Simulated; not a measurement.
# In started on a P site in zincblende InP, 64 atoms, charge −2

Aim: let the atoms about the defect relax, then find its formation energy and its levels in the gap by PBEsol and HSE06.

All numbers are computed with an electronic-structure code (PAW, plane waves).

### 1 The system as built

64 atoms (33 In, 31 P); a = 11.756 Å, b = 11.756 Å, c = 11.756 Å, α = 90.00°, β = 90.00°, γ = 90.00°. All atoms were shaken off their sites by about 0.02 Å along each axis; atoms next to an added one may be pushed further to make room. Defect site 1: (0.625, 0.625, 0.625).

Plan of the steps: (2) PBEsol relaxation at the single k point (¼, ¼, ¼), on 1 × NVIDIA GB200 with 8 threads of Arm Neoverse-V2; (3) HSE06 single point at the single k point (¼, ¼, ¼), on 1 × NVIDIA GB200 with 8 threads of Arm Neoverse-V2.

### 2 Relaxation of the positions (PBEsol)

in.yaml reads:

```yaml
crystal:
  lattice:
    - [11.756020, 0.000000, 0.000000]
    - [0.000000, 11.756020, 0.000000]
    - [0.000000, 0.000000, 11.756020]
  atoms:
    - { symbol: In, position: [0.998355, 0.998619, 0.999861] }
    - { symbol: In, position: [0.000139, 0.999536, 0.504611] }
    - { symbol: In, position: [0.000381, 0.497754, 0.001359] }
    - { symbol: In, position: [0.998979, 0.498933, 0.497499] }
    - { symbol: In, position: [0.499439, 0.000106, 0.001286] }
    - { symbol: In, position: [0.502151, 0.003860, 0.498967] }
    - { symbol: In, position: [0.503104, 0.503185, 0.999009] }
    - { symbol: In, position: [0.498623, 0.500038, 0.498876] }
    - { symbol: In, position: [0.625901, 0.627406, 0.624677] }
    - { symbol: In, position: [0.250340, 0.253415, 0.999479] }
    - { symbol: In, position: [0.246104, 0.250654, 0.498902] }
    - { symbol: In, position: [0.249286, 0.751108, 0.998023] }
    - { symbol: In, position: [0.249023, 0.751175, 0.499549] }
    - { symbol: In, position: [0.747241, 0.250023, 0.000247] }
    - { symbol: In, position: [0.750217, 0.246225, 0.502650] }
    - { symbol: In, position: [0.747755, 0.750092, 0.997461] }
    - { symbol: In, position: [0.752501, 0.753501, 0.497233] }
    - { symbol: In, position: [0.249310, 0.994596, 0.249152] }
    - { symbol: In, position: [0.249135, 0.997919, 0.750751] }
    - { symbol: In, position: [0.247553, 0.503054, 0.250461] }
    - { symbol: In, position: [0.248281, 0.499161, 0.749381] }
    - { symbol: In, position: [0.750964, 0.000381, 0.249022] }
    - { symbol: In, position: [0.750089, 0.997374, 0.749147] }
    - { symbol: In, position: [0.751886, 0.503099, 0.249695] }
    - { symbol: In, position: [0.752110, 0.500338, 0.751524] }
    - { symbol: In, position: [0.998742, 0.250140, 0.247584] }
    - { symbol: In, position: [0.002199, 0.250807, 0.753886] }
    - { symbol: In, position: [0.999930, 0.749822, 0.247413] }
    - { symbol: In, position: [0.999791, 0.750837, 0.753136] }
    - { symbol: In, position: [0.501904, 0.250401, 0.250706] }
    - { symbol: In, position: [0.498561, 0.249914, 0.750441] }
    - { symbol: In, position: [0.497156, 0.750980, 0.250095] }
    - { symbol: In, position: [0.499198, 0.753976, 0.750218] }
    - { symbol: P, position: [0.125357, 0.124629, 0.124490] }
    - { symbol: P, position: [0.122277, 0.124637, 0.625933] }
    - { symbol: P, position: [0.125396, 0.627123, 0.122633] }
    - { symbol: P, position: [0.124342, 0.625890, 0.624312] }
    - { symbol: P, position: [0.625638, 0.123703, 0.125505] }
    - { symbol: P, position: [0.623577, 0.129147, 0.625363] }
    - { symbol: P, position: [0.622251, 0.622220, 0.124353] }
    - { symbol: P, position: [0.374407, 0.375714, 0.126613] }
    - { symbol: P, position: [0.373365, 0.373070, 0.626629] }
    - { symbol: P, position: [0.374308, 0.875988, 0.125641] }
    - { symbol: P, position: [0.375915, 0.875433, 0.625516] }
    - { symbol: P, position: [0.873971, 0.374117, 0.124247] }
    - { symbol: P, position: [0.875196, 0.376933, 0.628472] }
    - { symbol: P, position: [0.876235, 0.877219, 0.125505] }
    - { symbol: P, position: [0.875276, 0.873375, 0.624475] }
    - { symbol: P, position: [0.373888, 0.126956, 0.374726] }
    - { symbol: P, position: [0.373195, 0.125863, 0.876775] }
    - { symbol: P, position: [0.373938, 0.624710, 0.375285] }
    - { symbol: P, position: [0.378561, 0.623091, 0.873854] }
    - { symbol: P, position: [0.877663, 0.125692, 0.376212] }
    - { symbol: P, position: [0.876640, 0.124339, 0.873308] }
    - { symbol: P, position: [0.874462, 0.622573, 0.377622] }
    - { symbol: P, position: [0.870478, 0.626125, 0.875749] }
    - { symbol: P, position: [0.124762, 0.374447, 0.374617] }
    - { symbol: P, position: [0.128497, 0.373835, 0.874615] }
    - { symbol: P, position: [0.124420, 0.875133, 0.372835] }
    - { symbol: P, position: [0.124207, 0.877000, 0.877137] }
    - { symbol: P, position: [0.624519, 0.374066, 0.375425] }
    - { symbol: P, position: [0.625994, 0.374034, 0.872101] }
    - { symbol: P, position: [0.625738, 0.874774, 0.375627] }
    - { symbol: P, position: [0.626086, 0.874298, 0.875813] }
  symmetry: { detect: false }
kpoints:
  mp_grid: { grid: [1, 1, 1], shift: [0.25, 0.25, 0.25] }
hamiltonian:
  xc: pbesol
total_charge: -2
scf:
  occupations: { method: fermi_dirac, width: 0.01 }
relax:
  f_tol: 0.03
  max_steps: 80
  escape_saddle: false
  adjacent_minimum: "off"
output:
  forces: true
  eigenvalues: true
  populations: true
  charged_corrections: { epsilon: 12.5 }
```

Launch:

```
$ dft run in.yaml --threads 8 --pin off --max-ram 118750MiB --runs-dir r --events-out ev --progress --plain --backend cuda --devices 0, --max-vram 170GiB
```

Further steps of the session: Single point with HSE06.

**Question.** What will these runs give? Wanted: for each run, formation energy; host gap; top filled to lowest empty.

**Answer**, as computed:

| level | time | formation energy (eV) | host gap (eV) | top filled to lowest empty (eV) |
| --- | --- | --- | --- | --- |
| PBEsol, relaxation | 4.8 s (GPU) | 4.37 | 0.55 | 0.87 |
| HSE06 | 27 s (GPU) | 5.72 | 1.49 | 1.58 |

```
     quantity                             value
   relaxation  4 recorded steps, 0.62 eV gained
largest shift                      0.13 Å (P52)
```

**What this shows.** The relaxation lowers the energy by 0.62 eV; the largest shift is 0.13 Å (P52). Part of this undoes the random shake of the start. The formation energy at E_F = VBM goes from 4.37 eV (PBEsol) to 5.72 eV (HSE06), as the host gap goes from 0.55 to 1.49 eV. The reservoirs are the elements' reference phases; where the defect changes the composition, the value depends on that choice. HSE06 puts 3 localised levels over 0.1 eV inside the gap, at 0.46 (filled), 0.77 (filled), 0.77 (filled) eV, the tightest of them shared by about 9 atoms. The host's edges were read at Γ, so band-like levels at this k point need not coincide with them. One k point and a cell of this size can leave errors of several tenths of an eV. The dielectric constant of 12.5 in the correction is an assumed value.
